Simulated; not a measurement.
# BeSb2: from a guess to a relaxed structure

Aim: relax a trial structure of BeSb2 and see where it ends.

Method: DFT PBE+D3(BJ), scalar-relativistic, plane waves, PAW.

### Step 1. The structure to begin with

The structure is trigonal, space group P3m1 (No. 156). The conventional cell has a = 4.306 Å, b = 4.306 Å, c = 23.000 Å, α = 90.00°, β = 90.00°, γ = 120.00°. Around Be (site symmetry 3m) lie 4 Sb at 2.58 to 2.60 Å. Sb (site symmetry 3m) has 3 Sb at 2.90 Å as nearest neighbours. Sb (site symmetry 3m) is surrounded by 4 Be at 2.58 to 2.60 Å.

Coordinates:

```
Be Sb
1.0
     4.30625    0.00000    0.00000
    -2.15312    3.72932    0.00000
     0.00000    0.00000   23.00000
Be Sb
2 4
Direct
  0.33333 0.66667 0.56342
  0.00000 0.00000 0.64211
  0.66667 0.33333 0.38913
  0.33333 0.66667 0.32448
  0.33333 0.66667 0.67552
  0.00000 0.00000 0.53000
```

The cell is invented: two kinds of sheet as a bilayer. Its size is a rough estimate.

Only a and b are periodic; c spans vacuum, so the box's volume, pressure and space group aren't properties of the sheet.

### Step 2. Probe: one point on a coarse mesh

Input file input.yaml:

```yaml
crystal:
  lattice:
    - [4.30624815, 0.0, 0.0]
    - [-2.15312378, 3.72932039, 0.0]
    - [0.0, 0.0, 23.0]
  atoms:
    - { symbol: Be, position: [0.33333333, 0.66666667, 0.56342092] }
    - { symbol: Be, position: [0.0, 0.0, 0.64210588] }
    - { symbol: Sb, position: [0.66666667, 0.33333333, 0.38913265] }
    - { symbol: Sb, position: [0.33333333, 0.66666667, 0.32447541] }
    - { symbol: Sb, position: [0.33333333, 0.66666667, 0.67552459] }
    - { symbol: Sb, position: [0.0, 0.0, 0.53000221] }
  periodic: [true, true, false]
basis:
  ecutwfc: 420
kpoints:
  mp_grid: { grid: [6, 6, 1] }
hamiltonian:
  xc: pbe
  dispersion: d3bj
scf:
  occupations: { method: gaussian, width: 0.1 }
  lower_state_search: "off"
output:
  forces: true
  stress: true
  eigenvalues: true
```

Launch:

```bash
dft run input.yaml --threads 1 --pin off --max-ram 2560MiB --backend cpu --events-out ev --progress --plain --runs-dir out
```

Log, cut to the lines that bear on the results:

```text
[...]
SCF converged after 9 iterations
Free energy (F): -26122.857344 eV
[...]
E sigma→0 (E₀):  -26122.847230 eV
Entropy (-TS):   -0.020228 eV (-3.371 meV/atom)
Fermi energy:    -4.738352 eV
[...]
--- Forces (eV/Å), atoms counted from 1 ---
  atom   1  Be     0.00000000     0.00000000     0.15850847
  atom   2  Be    -0.00000000    -0.00000000    -0.02821389
  atom   3  Sb    -0.00000000     0.00000000     0.86506770
  atom   4  Sb    -0.00000000    -0.00000000    -0.49070631
  atom   5  Sb     0.00000000    -0.00000000    -0.68946538
  atom   6  Sb    -0.00000000    -0.00000000     0.18477703
[...]
--- 2D stress c σ (N/m, compression-positive) ---
       -7.439833       0.000000       0.000000
        0.000000      -7.439833       0.000000
        0.000000       0.000000       0.000000
  P = ½ c Tr σ = -7.4398 N/m
--- Band table (eV; the first three rows and the last of 7) ---
[...]
  ° read free of the cell's end (the report's vacuum.weakly_bound_levels)
```

Wall time 19 s (1 thread of Arm Neoverse V1, shared host); peak memory 0.61 GiB.

From the probe: largest force 0.87 eV/Å, gap on this mesh none (metal). A cheap, loose relaxation comes first.

### Step 3. Coarse relaxation

input.yaml, as its differences from that of step 2:

```diff
@@ -27 +27,6 @@
   eigenvalues: true
+relax:
+  adjacent_minimum: "off"
+  f_tol: 0.04
+  max_steps: 70
+  cell: { stress_2d_tol: 0.16 }
```

Launch:

```bash
dft run input.yaml --threads 1 --pin off --max-ram 2560MiB --backend cpu --events-out ev --progress --plain --runs-dir out
```

Log:

```text
Warning: crystal.periodic: the lattice vector that does not repeat stood 0.000° off the slab's normal, 23.000 Å along it as the deck builds it. The run solves the slab on a vector along the normal, 39.948 Å long, with every atom where it was (on the deck's vector they left 14.93 Å outside them, and the widest stretch free of ions among them is 3.24 Å). A fractional position that the run reports is one of the run's cell, which starts as this one, and not of the deck's: it goes into a deck with that cell's vectors. The slab on that cell runs as it stands in a deck that lists each atom with its symbol and moment, types crystal.periodic and leaves out crystal.checkpoint, crystal.saddle_side, crystal.structure_sha256, crystal.space_group, crystal.setting, crystal.reduce_to_primitive, crystal.supercell, crystal.defects and each atom's wyckoff. Where those keys changed the vectors of the plane, lay the indices of each lattice_plane and lattice_line anew on these rows. Along the normal they count this vector already. An outside_sphere can name other atoms there (type this run's as sites). In the order of the run's atom list the slab is: crystal.lattice: [[4.30624815, 0.0, 0.0], [-2.15312378, 3.72932039, 0.0], [0.0, -0.0, 39.948262279999994]]; position: [0.33333333, 0.66666667, 0.3243866045829916]; position: [0.0, 0.0, 0.369689052717414]; position: [0.6666666699999999, 0.33333333, 0.22404105808829694]; position: [0.33333333, 0.66666667, 0.18681499529796322]; position: [0.33333333, 0.66666667, 0.3889296976449109]; position: [0.0, 0.0, 0.30514595965549474];
Warning: the atoms were moved onto the symmetric positions of the space group found under crystal.symmetry.tolerance 1.0e-5 (fractional; no operation is sought that the atoms, as they stand in a round, miss by more than twice it, and no atom is moved by as much as it), and the run uses the moved positions. Before a round's move an operation carried an atom to 5.74e-8 Å from where it should land, the largest such distance. Atom 0 (counting from 0) moved farthest, by 2.49e-8 Å; the longest move in fractions of the cell, of whichever atom, is 4.7e-4 of the tolerance, in 1 round. To run the atoms as typed, lower crystal.symmetry.tolerance until the operations that they miss are no longer found, or set crystal.symmetry.detect: false (a key that needs symmetry detection or time reversal refuses this as the deck is read). The cell that the run holds for the slab and the positions used, fractions of it, in the order of the run's atom list, to be typed as slab_cell_height_set says: crystal.lattice: [[4.306248206060864, -1.7031832925336826e-7, 0.0], [-2.1531239555304316, 3.7293204266090387, 0.0], [0.0, 0.0, 39.948262279999994]]; position: [0.33333333333333337, 0.6666666666666667, 0.3243866045829916]; position: [-6.167905531521306e-18, -1.644774884230571e-17, 0.369689052717414]; position: [0.6666666666666666, 0.3333333333333333, 0.22404105808829694]; position: [0.33333333333333337, 0.6666666666666667, 0.18681499529796322]; position: [0.33333333333333337, 0.6666666666666667, 0.3889296976449109]; position: [-6.167905531521306e-18, -1.644774884230571e-17, 0.30514595965549474]; The lattice was moved too: crystal.lattice misses the space group found at crystal.symmetry.tolerance 1.0e-5 in a digit that the deck types, which is why this is a warning: making the lattice exact moves one of its numbers by a whole unit of that number's last typed decimal, or more. The operation that it misses by the most changes a squared length by the fraction 1.58e-7. The run uses the lattice that is a stretch of the typed one, with no rotation, onto the one that keeps every operation to a double's rounding (on a very oblique basis the stretch itself rounds by more); the deck's lattice vector that moved farthest moved by 1.79e-7 Å. To run the lattice as typed, set crystal.symmetry.tolerance under 3.40e-8, the least fraction by which an operation that the lattice misses changes a squared length (the same key also sets how far an atom may lie from its image, so lowering it can lose operations that the atoms keep only within it), or set crystal.symmetry.detect: false, as for the atoms. crystal.lattice made exact, in Å and degrees: [[4.306248206060864, -1.7031832925336826e-7, 0.0], [-2.1531239555304316, 3.7293204266090387, 0.0], [0.0, 0.0, 39.948262279999994]]. It is of the cell that the run set for the slab: pasted over the deck's crystal.lattice together with the atoms' positions on it (this notice's atoms.positions_frac where the atoms moved, else slab_cell_height_set's deck.positions_frac) it runs the same cell (given as lengths and angles, that cell in the form's own orientation, a rigid turn of the misfit's size from the one run here, for which a checkpoint.post_process_only pass over this run's state can be refused: where this run relaxes nothing, give such a pass this deck's own crystal.lattice, as typed; behind a relaxation, as crystal.lattice, the state's own cell, identity.cell in its checkpoint.json), and a matrix so pasted ends this notice, except on a very skew basis of the lattice, where the rounding of the pasted numbers themselves can read as a misfit: the cell is then moved again, and that move is told again. The lattice as run is in this notice's lattice.as_run_ang field (Run.prep()["deck_notices"] in Python, the deck_notice line of an events file, deck_notices of dft run --dry-run=json, or deck_notices in record.json in the deck's checkpoint.write directory).
Warning: RAYON_NUM_THREADS=1 ignored (pool sized by the plan → 1); use --threads N
crystal.periodic: the lattice vector that does not repeat stood 0.000° off the slab's normal, 23.000 Å along it as the deck builds it. The run solves the slab on a vector along the normal, 39.948 Å long, with every atom where it was (on the deck's vector they left 14.93 Å outside them, and the widest stretch free of ions among them is 3.24 Å). A fractional position that the run reports is one of the run's cell, which starts as this one, and not of the deck's: it goes into a deck with that cell's vectors. The slab on that cell runs as it stands in a deck that lists each atom with its symbol and moment, types crystal.periodic and leaves out crystal.checkpoint, crystal.saddle_side, crystal.structure_sha256, crystal.space_group, crystal.setting, crystal.reduce_to_primitive, crystal.supercell, crystal.defects and each atom's wyckoff. Where those keys changed the vectors of the plane, lay the indices of each lattice_plane and lattice_line anew on these rows. Along the normal they count this vector already. An outside_sphere can name other atoms there (type this run's as sites). In the order of the run's atom list the slab is: crystal.lattice: [[4.30624815, 0.0, 0.0], [-2.15312378, 3.72932039, 0.0], [0.0, -0.0, 39.948262279999994]]; position: [0.33333333, 0.66666667, 0.3243866045829916]; position: [0.0, 0.0, 0.369689052717414]; position: [0.6666666699999999, 0.33333333, 0.22404105808829694]; position: [0.33333333, 0.66666667, 0.18681499529796322]; position: [0.33333333, 0.66666667, 0.3889296976449109]; position: [0.0, 0.0, 0.30514595965549474];
Engine: dft, aarch64-unknown-linux-gnu
Pseudopotentials: kind: paw
Pseudopotential: Be, paw, valence charge 2, recommended cutoff 420 eV (normal), Be.paw
Pseudopotential: Sb, paw, valence charge 15, recommended cutoff 420 eV (normal), Sb.paw
Functional definition: PBE
  parameter kappa = 0.804
  parameter beta = 0.06672455060314922
  exchange = pbe_x(kappa = kappa, mu = beta*pi^2/3)
  correlation = pbe_c(beta = beta)
Crystal: 6 atoms, lattice volume = 641.544 Å³
Basis set: ecut = 420 eV, 12475 PW (Γ), exchange–correlation on 60×60×540 points (8 copies of the dense FFT grid, shifted against one another)
Bands: 39, of which v1, the nominal top of the filled ones, is band 32 counted from 1 (31 counted from 0)
Symmetry: 6 space group operations
Space group: P3m1 (ITA 156), of the structure as read, at distance tolerance 8.6e-5 Å
k-points: 7 of 36 (time reversal used)
Non-local potential: Be, projectors of the file, l = 0: 2, l = 1: 2, l = 2: 1
Non-local potential: Sb, projectors of the file, l = 0: 2, l = 1: 2, l = 2: 2, l = 3: 2
PAW form: soft (Blöchl's): semilocal exchange-correlation on the pseudo side does not see the compensation charge
PAW one-centre angular grid: Be, 110 points (default); XC on 64 Gauss nodes
PAW one-centre angular grid: Sb, 590 points (default); XC on 64 Gauss nodes
Initial density: superposition of atomic densities (neutral atoms: chi_scale 0, normalization atom), corrected by the library's trained network
Initial wavefunctions: pseudopotential atomic-orbital guess
Functional: x = pbe(κ = 0.804, μ = 0.2195149727645171), c = pbe(β = 0.06672455060314922)
SCF iter   1: F=—  HF=-26122.860360 eV  |F-HF|=—  |Δ(HF+E_count)|=         —  Δρ=1.04e-3  dr2=3.67e-2  ethr=1.77e-3  ⟨swp⟩=16.0  Hψ=1786  notcnv=0
preconditioner: auto → LDOS  [metal: Δε(μ)=0.129 eV  Ē_g=6.986 eV  σ=0.100 eV  W_gap=0.49  n_scr=76 (ndim 8)  ℏωp=7.2 eV  f_vac=0.695  D(μ)=3.86/eV (n_scr^D=12)  β→1.0]
SCF iter   2: F=—  HF=-26122.857964 eV  |F-HF|=—  |Δ(HF+E_count)|=   2.40e-3  Δρ=6.09e-4  dr2=8.43e-3  ethr=5.74e-5  ⟨swp⟩=3.7  Hψ=655  notcnv=0  defer=8
SCF iter   3: F=—  HF=-26122.857895 eV  |F-HF|=—  |Δ(HF+E_count)|=   6.91e-5  Δρ=3.63e-4  dr2=3.06e-3  ethr=1.32e-5  ⟨swp⟩=2.6  Hψ=511  notcnv=0  defer=8
SCF iter   4: F=—  HF=-26122.857545 eV  |F-HF|=—  |Δ(HF+E_count)|=   3.50e-4  Δρ=1.20e-4  dr2=5.85e-4  ethr=4.77e-6  ⟨swp⟩=3.7  Hψ=598  notcnv=0  defer=8
SCF iter   5: F=—  HF=-26122.857517 eV  |F-HF|=—  |Δ(HF+E_count)|=   2.79e-5  Δρ=9.05e-5  dr2=2.29e-4  ethr=9.13e-7  ⟨swp⟩=3.0  Hψ=527  notcnv=0  defer=8
SCF iter   6: F=—  HF=-26122.857497 eV  |F-HF|=—  |Δ(HF+E_count)|=   2.02e-5  Δρ=2.21e-5  dr2=3.37e-5  ethr=3.58e-7  ⟨swp⟩=2.1  Hψ=437  notcnv=0  defer=8
SCF iter   7: F=—  HF=-26122.857344 eV  |F-HF|=—  |Δ(HF+E_count)|=   1.53e-4  Δρ=1.01e-5  dr2=5.86e-6  ethr=5.27e-8  ⟨swp⟩=2.1  Hψ=346  notcnv=0  defer=9
SCF iter   8: F=—  HF=-26122.857344 eV  |F-HF|=—  |Δ(HF+E_count)|=   1.04e-7  Δρ=3.68e-6  dr2=2.35e-7  ethr=9.15e-9  ⟨swp⟩=2.0  Hψ=362  notcnv=0  defer=9
SCF iter   9: F=-26122.857344 eV  HF=-26122.857344 eV  |F-HF|=2.26e-8  |Δ(HF+E_count)|=   1.52e-7  Δρ=1.45e-6  dr2=4.60e-8  ethr=1.56e-10  ⟨swp⟩=19.9  Hψ=1692  notcnv=0
SCF 1 converged in 9 iterations: F = -26122.857344 eV  dr2 = 4.60e-8
relax step   1: F+E_penalty+E_count = -26122.85734404 eV  Δ(F+E_penalty+E_count) = +0.000e0 eV  max|allowed force component| = 8.651e-1 eV/Å  Δτ_max = 0.0000 Å  P = -7.440 N/m  Ω = 641.544 Å³  fix = [c, alpha, beta]  reactions: c -0.000 N/m  (9 SCF iters, dr2 threshold 1.00e-7 eV, accepted)
[... from here on, the SCF cycles and remarks between the steps are left out ...]
relax step   2: F+E_penalty+E_count = -26123.29261428 eV  Δ(F+E_penalty+E_count) = -4.353e-1 eV  max|allowed force component| = 9.415e-1 eV/Å  Δτ_max = 0.1963 Å  P = -5.969 N/m  Ω = 605.689 Å³  energy of the carried Pulay correction = +1.569e-3 eV  fix = [c, alpha, beta]  reactions: c -0.000 N/m  (9 SCF iters, dr2 threshold 6.00e-7 eV, accepted)
relax step   3: F+E_penalty+E_count = -26123.69067277 eV  Δ(F+E_penalty+E_count) = -3.981e-1 eV  max|allowed force component| = 4.396e-1 eV/Å  Δτ_max = 0.1953 Å  P = -3.394 N/m  Ω = 571.212 Å³  energy of the carried Pulay correction = +3.166e-3 eV  fix = [c, alpha, beta]  reactions: c -0.000 N/m  (10 SCF iters, dr2 threshold 6.00e-7 eV, accepted)
relax step   4: F+E_penalty+E_count = -26123.99522697 eV  Δ(F+E_penalty+E_count) = -3.046e-1 eV  max|allowed force component| = 5.956e-1 eV/Å  Δτ_max = 0.1949 Å  P = -1.266 N/m  Ω = 539.234 Å³  energy of the carried Pulay correction = +4.731e-3 eV  fix = [c, alpha, beta]  reactions: c -0.000 N/m  (7 SCF iters, dr2 threshold 6.00e-7 eV, accepted)
relax step   5: F+E_penalty+E_count = -26124.05921414 eV  Δ(F+E_penalty+E_count) = -6.399e-2 eV  max|allowed force component| = 7.887e-1 eV/Å  Δτ_max = 0.1988 Å  P = +0.773 N/m  Ω = 510.749 Å³  energy of the carried Pulay correction = +6.198e-3 eV  fix = [c, alpha, beta]  reactions: c +0.000 N/m  (7 SCF iters, dr2 threshold 6.00e-7 eV, accepted)
relax step   6: F+E_penalty+E_count = -26124.08881013 eV  Δ(F+E_penalty+E_count) = -2.960e-2 eV  max|allowed force component| = 2.158e-1 eV/Å  Δτ_max = 0.2000 Å  P = +1.592 N/m  Ω = 498.468 Å³  energy of the carried Pulay correction = +6.854e-3 eV  fix = [c, alpha, beta]  reactions: c +0.000 N/m  (8 SCF iters, dr2 threshold 6.00e-7 eV, accepted)
relax step   7: F+E_penalty+E_count = -26124.11518910 eV  Δ(F+E_penalty+E_count) = -2.638e-2 eV  max|allowed force component| = 1.188e-1 eV/Å  Δτ_max = 0.1103 Å  P = +0.164 N/m  Ω = 513.662 Å³  energy of the carried Pulay correction = +6.045e-3 eV  fix = [c, alpha, beta]  reactions: c +0.000 N/m  (7 SCF iters, dr2 threshold 6.00e-7 eV, accepted)
relax step   8: F+E_penalty+E_count = -26124.11713488 eV  Δ(F+E_penalty+E_count) = -1.946e-3 eV  max|allowed force component| = 2.749e-2 eV/Å  Δτ_max = 0.0145 Å  P = +0.067 N/m  Ω = 512.969 Å³  energy of the carried Pulay correction = +6.081e-3 eV  fix = [c, alpha, beta]  reactions: c +0.000 N/m  (6 SCF iters, dr2 threshold 6.00e-7 eV, accepted)
relax step   9: F+E_penalty+E_count = -26124.11238334 eV  Δ(F+E_penalty+E_count) = +4.752e-3 eV  max|allowed force component| = 2.794e-2 eV/Å  Δτ_max = 0.0000 Å  P = +0.045 N/m  Ω = 512.969 Å³  fix = [c, alpha, beta]  reactions: c +0.000 N/m  stress off target by 4.49e-2 N/m on what of the cell is left free  SCF on the basis re-selected at this cell (its energy is not comparable with the rows above)  (7 SCF iters)
basis re-selected at this cell: Δ(F+E_penalty+E_count) = +4.752e-3 eV, ΔP = -0.022 N/m vs the last step (what re-selecting the basis moved, of the pressure what is left beyond the Pulay correction that the steps carried, after the strain that the cell walked since its last selection, with what the two solves' SCF thresholds leave and, on support functions, any second-order correction that the steps lacked; it is no measure of the basis error at this ecutwfc). The dense FFT grid was sized anew with the basis: this SCF ran on 27×27×270 points, the steps before it on 30×30×270, so part of this shift can come from that change (see relax.cell in the input reference). This SCF's stress stands 4.49e-2 N/m from its target on what of the cell is left free (relax.cell.stress_2d_tol is 1.60e-1 N/m) and its largest allowed force component is 2.79e-2 eV/Å (relax.f_tol is 4.00e-2 eV/Å): within both
SCF converged after 7 iterations
Free energy (F): -26124.112383 eV
Harris-Foulkes:  -26124.112383 eV  (|F-HF|=1.53e-10)
Internal energy: -26124.100778 eV  (E = F + TS)
E sigma→0 (E₀):  -26124.106580 eV
Entropy (-TS):   -0.011606 eV (-1.934 meV/atom)
Fermi energy:    -4.654377 eV
--- Per-component energies (eV) ---
  E_band       = -1548.798319
  E_kinetic    = 866.424492
  E_local      = -196695.265252  (includes V_loc(G=0)·N_el)
  E_nonlocal   = 1458.997695
  E_hartree    = 97613.816130
  E_xc         = -591.462215
  E_vxc        = -424.184259  (∫ρ·V_xc dr)
  E_paw        = -18421.478036  (= ΣΔE_a)
  E_vpaw       = -1982.404137  (= ΣTr[D̂ρ^β])
  E_aug_tail   = -0.000007  (compensation charges beyond the density's cutoff)
  E_ewald      = 89646.891784
  E_disp       = -2.025369  (pairwise vdW)
  E_smearing   = -0.011606  (= −TS)
  E_closure    = -0.000000  (closes the sum)
  Σ components = -26124.112383   (vs F -26124.112383, Δ=0.00e0)
--- Forces (eV/Å), atoms counted from 1 ---
  atom   1  Be     0.00000000     0.00000000     0.00964957
  atom   2  Be    -0.00000000    -0.00000000    -0.00594036
  atom   3  Sb     0.00000000     0.00000000     0.02793955
  atom   4  Sb    -0.00000000    -0.00000000    -0.02658352
  atom   5  Sb     0.00000000     0.00000000     0.00255632
  atom   6  Sb    -0.00000000    -0.00000000    -0.00762310
  max |Σ_I F_I| component: 1.54e-6 eV/Å
--- 2D stress c σ (N/m, compression-positive) ---
        0.044853       0.000000      -0.000000
        0.000000       0.044853       0.000000
       -0.000000       0.000000       0.000000
  P = ½ c Tr σ = 0.0449 N/m
--- Band table (eV; the first three rows and the last of 7) ---
  k-point 0: bands = ["-33.6867", "-33.6867", "-33.6289", "-33.6199", "-33.6199", "-33.4023", "-33.4023", "-33.3838", "-33.3462", "-33.3462", "-33.0347", "-33.0347", "-33.0289", "-33.0088", "-33.0088", "-32.7258", "-32.7258", "-32.6557", "-32.6526", "-32.6526", "-17.0238", "-15.4122", "-14.4196", "-12.0229", "-8.8002", "-6.5811", "-4.3912", "-4.3912", "-4.1552", "-4.1385", "-4.1385", "-2.5319", "-2.5319", "-1.8166 (-1.8166°)", "-1.5943 (-1.5943°)", "-1.5943 (-1.5943°)", "-0.7125 (-0.7151°)", "-0.6832", "-0.3452"]
[... 3 lines left out ...]
  ° read free of the cell's end (the report's vacuum.weakly_bound_levels)
--- Relaxed structure (8 steps of the walk, 8 accepted, 1 SCFs on fresh bases) ---
  F+E_penalty+E_count = -26124.11238334 eV   max|allowed force component| = 2.794e-2 eV/Å   (the final SCF, on the basis selected at the relaxed cell)
  cell:  # Å, volume = 512.9690 Å³
    - [3.850625715814091, -1.5229780241290347e-7, 2.5926942616819103e-81]
    - [-1.9253127260132794, 3.3347397665095433, -5.1853885233638225e-81]
    - [2.405193995469686e-80, -4.165918582728682e-80, 39.948262279999994]
  atoms:
    - { symbol: Be, position: [0.3333333333333334, 0.6666666666666669, 0.3283487245654693] }
    - { symbol: Be, position: [-6.167905531521306e-18, -2.362434891237679e-17, 0.3576200801986116] }
    - { symbol: Sb, position: [0.6666666666666667, 0.3333333333333334, 0.23637683879571245] }
    - { symbol: Sb, position: [0.3333333333333334, 0.6666666666666669, 0.191470910076002] }
    - { symbol: Sb, position: [0.3333333333333334, 0.6666666666666669, 0.38827337414068147] }
    - { symbol: Sb, position: [-6.167905531521305e-18, -2.1340691728110532e-17, 0.29691744021059496] }
```

It took 3.2 min on 1 thread of Arm Neoverse V1, shared host; peak memory 0.71 GiB.

Relaxation path:

| step | energy from step 1 (eV/cell) | largest force component (eV/Å) | area (Å²) |
| --- | --- | --- | --- |
| 1 | 0.0000 | 0.8651 | 16.059 |
| 2 | -0.4353 | 0.9415 | 15.162 |
| 3 | -0.8333 | 0.4396 | 14.299 |
| 4 | -1.1379 | 0.5956 | 13.498 |
| 5 | -1.2019 | 0.7887 | 12.785 |
| 6 | -1.2315 | 0.2158 | 12.478 |
| 7 | -1.2578 | 0.1188 | 12.858 |
| 8 | -1.2598 | 0.0275 | 12.841 |
| 9 | -1.2550 | 0.0279 | 12.841 |

Step 1 is the start. The plane-wave basis is chosen anew at step 9, where the geometry repeats and the energy can jump. The program itself set the box along c to 39.9 Å, to cut off the images.

|  | before | after |
| --- | --- | --- |
| a (Å) | 4.306 | 3.851 |
| b (Å) | 4.306 | 3.851 |
| γ (°) | 120.0 | 120.0 |
| area (Å²/atom) | 2.68 | 2.14 |
| thickness between outermost nuclei (Å) | 8.07 | 7.86 |
| shortest distance (Å) | 2.578 | 2.394 |
| layer group | p3m1 (No. 69) | p3m1 (No. 69) |

[end of part 1 of 2]
